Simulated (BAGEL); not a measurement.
# SiHBrF2 (SMILES F[SiH](F)Br) at HF/3-21G (density fitting with qzvpp-jkfit)

What is the vertical ionisation energy of SiHBrF2 at HF/3-21G (density fitting with qzvpp-jkfit)? 

The results are computed with BAGEL 1.2.2.

**1. Starting point**

SiHBrF2 has 5 atoms, charge 0, and is taken as a singlet. As SMILES, `F[SiH](F)Br`. Geometry: relaxed at PBE0-D4/def2-TZVP.

Bond lengths: F1–Si2 1.578 Å, Si2–F3 1.578 Å, Si2–Br4 2.183 Å, Si2–H5 1.466 Å. Angles: F1–Si2–F3 107.6°, F1–Si2–Br4 109.1°, F3–Si2–Br4 109.1°, F1–Si2–H5 109.7°, F3–Si2–H5 109.7°, Br4–Si2–H5 111.6°.

**2. A single-point energy at HF/3-21G (density fitting with qzvpp-jkfit)**

Input file hf.json:

```json
{ "bagel" : [

{
  "title" : "molecule",
  "basis" : "3-21g",
  "df_basis" : "qzvpp-jkfit",
  "angstrom" : true,
  "geometry" : [
    { "atom" : "F", "xyz" : [   -0.224900,   -0.396300,    1.531900 ] },
    { "atom" : "Si", "xyz" : [    0.124200,    0.002500,    0.045800 ] },
    { "atom" : "F", "xyz" : [    0.210200,    1.576700,   -0.017200 ] },
    { "atom" : "Br", "xyz" : [   -1.476800,   -0.678900,   -1.271900 ] },
    { "atom" : "H", "xyz" : [    1.417200,   -0.577700,   -0.330000 ] }
  ]
},
{ "title" : "hf" },
{ "title" : "print", "file" : "orbitals.molden", "orbitals" : true }

]}
```

On the command line:

```
$ BAGEL_NUM_THREADS=1 BAGEL hf.json > hf.out
```

The program printed:

```text
* using 1 threads per process

  ===============================================================
  ===============================================================

  *** Geometry ***

  { "atom" : "F", "xyz" : [     -0.424999,     -0.748898,      2.894871 ] },
  { "atom" : "Si", "xyz" : [      0.234704,      0.004724,      0.086549 ] },
  { "atom" : "F", "xyz" : [      0.397220,      2.979531,     -0.032503 ] },
  { "atom" : "Br", "xyz" : [     -2.790748,     -1.282935,     -2.403543 ] },
  { "atom" : "H", "xyz" : [      2.678120,     -1.091695,     -0.623610 ] },

  Number of auxiliary basis functions:      566

  Since a DF basis is specified, we compute 2- and 3-index integrals:
    o Being stored without compression. Storage requirement is 0.014 GB

  Number of basis functions:       55
  Number of electrons      :       68

    * METHOD: MOLECULE                             0.28

  *** RHF ***

  === Nuclear Repulsion ===
   343.2334597798

      * DIIS with orbital gradients will be used.

  === RHF iteration (3-21g) ===
      0      -3045.82313784          0.02351803           0.07
      1      -3045.93979938          0.01348111           0.07
      2      -3045.97796295          0.00074175           0.07
      3      -3045.97832042          0.00018374           0.07
      4      -3045.97834782          0.00004742           0.07
      5      -3045.97834970          0.00000959           0.07
      6      -3045.97834977          0.00000136           0.07
      7      -3045.97834977          0.00000030           0.08
      8      -3045.97834977          0.00000011           0.08
      9      -3045.97834977          0.00000003           0.10
     10      -3045.97834977          0.00000001           0.08
    * SCF iteration converged.

    * Permanent dipole moment:
           (   -0.646846,     0.315360,     0.219812) a.u.

    * METHOD: HF                                   1.09

    * METHOD: PRINT                                0.01

  ===============================================================
```

Run time: 1.5 s. Hardware: 1 thread of Arm Neoverse V1, shared host; peak memory 0.1 GiB.

**3. The doublet cation at the same level**

Input file calc.json:

```json
{ "bagel": [

{
  "title": "molecule",
  "basis": "3-21g",
  "df_basis": "qzvpp-jkfit",
  "angstrom": "true",
  "geometry": [
    { "atom": "F", "xyz": [      -0.224900,      -0.396300,       1.531900 ] },
    { "atom": "Si", "xyz": [       0.124200,       0.002500,       0.045800 ] },
    { "atom": "F", "xyz": [       0.210200,       1.576700,      -0.017200 ] },
    { "atom": "Br", "xyz": [      -1.476800,      -0.678900,      -1.271900 ] },
    { "atom": "H", "xyz": [       1.417200,      -0.577700,      -0.330000 ] }
  ]
},

{
  "title": "uhf",
  "charge": 1,
  "nopen": 1
},

{
  "title": "print",
  "file": "orbitals.molden",
  "orbitals": "true"
}

]}
```

On the command line:

```
$ BAGEL_NUM_THREADS=1 BAGEL calc.json > calc.out
```

The program printed:

```text
* using 1 threads per process

  ===============================================================
  ===============================================================

  *** Geometry ***

  { "atom" : "F", "xyz" : [     -0.424999,     -0.748898,      2.894871 ] },
  { "atom" : "Si", "xyz" : [      0.234704,      0.004724,      0.086549 ] },
  { "atom" : "F", "xyz" : [      0.397220,      2.979531,     -0.032503 ] },
  { "atom" : "Br", "xyz" : [     -2.790748,     -1.282935,     -2.403543 ] },
  { "atom" : "H", "xyz" : [      2.678120,     -1.091695,     -0.623610 ] },

  Number of auxiliary basis functions:      566

  Since a DF basis is specified, we compute 2- and 3-index integrals:
    o Being stored without compression. Storage requirement is 0.014 GB

  Number of basis functions:       55
  Number of electrons      :       68

    * METHOD: MOLECULE                             0.27

  *** Open-shell HF ***

  === Nuclear Repulsion ===
   343.2334597798

      * DIIS with orbital gradients will be used.

  === UHF iteration (3-21g) ===
      0      -3045.35159899          0.04906516           0.15
      1      -3045.50680172          0.02995426           0.14
      2      -3045.54581672          0.01768197           0.15
      3      -3045.56371423          0.00202082           0.15
      4      -3045.56687655          0.00112660           0.15
      5      -3045.56835951          0.00075977           0.15
      6      -3045.56943900          0.00038147           0.15
      7      -3045.56971887          0.00007943           0.17
      8      -3045.56972569          0.00002190           0.16
      9      -3045.56972722          0.00000848           0.19
     10      -3045.56972795          0.00000421           0.18
     11      -3045.56972820          0.00000270           0.16
     12      -3045.56972833          0.00000135           0.16
     13      -3045.56972836          0.00000042           0.16
     14      -3045.56972836          0.00000020           0.16
     15      -3045.56972836          0.00000013           0.16
     16      -3045.56972836          0.00000006           0.16
     17      -3045.56972836          0.00000003           0.16
     18      -3045.56972836          0.00000002           0.19
     19      -3045.56972836          0.00000002           0.15
     20      -3045.56972836          0.00000002           0.15
     21      -3045.56972836          0.00000002           0.15
     22      -3045.56972836          0.00000002           0.16
     23      -3045.56972836          0.00000001           0.14
     24      -3045.56972836          0.00000000           0.16
    * SCF iteration converged.

    * S^2 (UHF) is 0.7518

    * Permanent dipole moment:
           (   -0.018716,     0.924589,     1.172250) a.u.

    * METHOD: UHF                                  4.18

    * METHOD: PRINT                                0.01

  ===============================================================
```

It took 4.8 s on 1 thread of Arm Neoverse V1, shared host; peak memory 0.1 GiB.

**4. Summary of results**

At HF/3-21G (density fitting with qzvpp-jkfit):

```
                                          quantity           value
                     singlet SiHBrF2: total energy  -3045.97835 Eh
                    singlet SiHBrF2: dipole moment          1.91 D
                      singlet SiHBrF2: HOMO energy       -12.16 eV
                      singlet SiHBrF2: LUMO energy         4.16 eV
                    singlet SiHBrF2: HOMO–LUMO gap        16.32 eV
                      doublet cation: total energy  -3045.56973 Eh
                              doublet cation: ⟨S²⟩           0.752
vertical ionisation energy (to the doublet cation)       11.119 eV
```

What this shows: Removing an electron at fixed nuclei costs 11.12 eV (1073 kJ/mol). −ε(HOMO) before ionisation, 12.16 eV, is 1.04 eV above this ionisation energy.
